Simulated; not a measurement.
Predict the output of the script below (unnamed code through its Python package).

The script, `ip_c2h6osi.py`:
```python
# -*- coding: utf-8 -*-
"""Vertical ionisation energy and electron affinity of C2H6OSi."""

from dataclasses import dataclass

import dft as az


@dataclass(frozen=True)
class Options:
    basis_set: str = "def2-SVPD"
    xc: str = "pbe0"
    vdw: str = "d4"


settings = Options()


def single_point(molecule, charge=0, unpaired=0):
    calc = (
        molecule.calculation()
        .basis(gaussian=settings.basis_set)
        .functional(settings.xc, dispersion=settings.vdw)
    )
    if charge:
        calc = calc.charge(charge)
    if unpaired:
        calc = calc.spin("collinear", total=unpaired)
    return calc.run(threads=1, backend="cpu").report["free_energy_ev"]

GEOMETRY = """
C    -0.41730    1.37190   -0.88050
O     0.57950    1.27170    0.05320
Si    1.33860   -0.18540    0.16070
C     0.41010   -1.52130    0.89070
H    -0.10360    1.23710   -1.93050
H    -1.29860    0.75750   -0.66630
H    -0.81210    2.44630   -0.83080
H    -0.49630   -1.72600    0.25930
H    -0.02620   -1.24380    1.93140
H     0.90890   -2.45920    1.01570
"""


def main():
    mol = az.Crystal.molecule()
    for line in GEOMETRY.strip().splitlines():
        symbol, *xyz = line.split()
        mol = mol.atom(symbol, [float(v) for v in xyz])

    # delta-SCF style differences, no relaxation
    parent = single_point(mol, 0, 0)
    cation = single_point(mol, 1, 1)
    print(f"E(N)   = {parent:.5f} eV")
    print(f"E(N-1) = {cation:.5f} eV  (1 unpaired)")
    print(f"vertical ionisation energy {cation - parent:.3f} eV")
    anion = single_point(mol, -1, 1)
    print(f"E(N+1) = {anion:.5f} eV  (1 unpaired)")
    print(f"vertical electron affinity {parent - anion:.3f} eV" + ("" if anion < parent else " (unbound in this basis)"))
    print(f"fundamental gap IP - EA = {cation + anion - 2 * parent:.3f} eV")


if __name__ == "__main__":
    main()
```

```console
$ python ip_c2h6osi.py
E(N)   = -12081.74389 eV
E(N-1) = -12074.10354 eV  (1 unpaired)
vertical ionisation energy 7.640 eV
E(N+1) = -12081.88979 eV  (1 unpaired)
vertical electron affinity 0.146 eV
fundamental gap IP - EA = 7.494 eV
```

At this unrelaxed geometry removing an electron costs 7.64 eV and adding one releases 0.15 eV.

Caveats:
- The settings weren't tested for convergence.
- The geometry is a force-field or estimated start, not a minimum of this method, and the basis set is short of its limit. All parts are taken at fixed geometry, without zero-point energy. At an unrelaxed start these energies can be a whole eV from those at the minimum, and a small affinity can change sign.
- Hardware and time: 21 s on 1 thread of Arm Neoverse V2, with other jobs on the host, peak memory 0.39 GiB.

(A comment or docstring line of the script was reworded after the run, the code is as it ran; lines on the test bed's own set-up are left out of the output.)
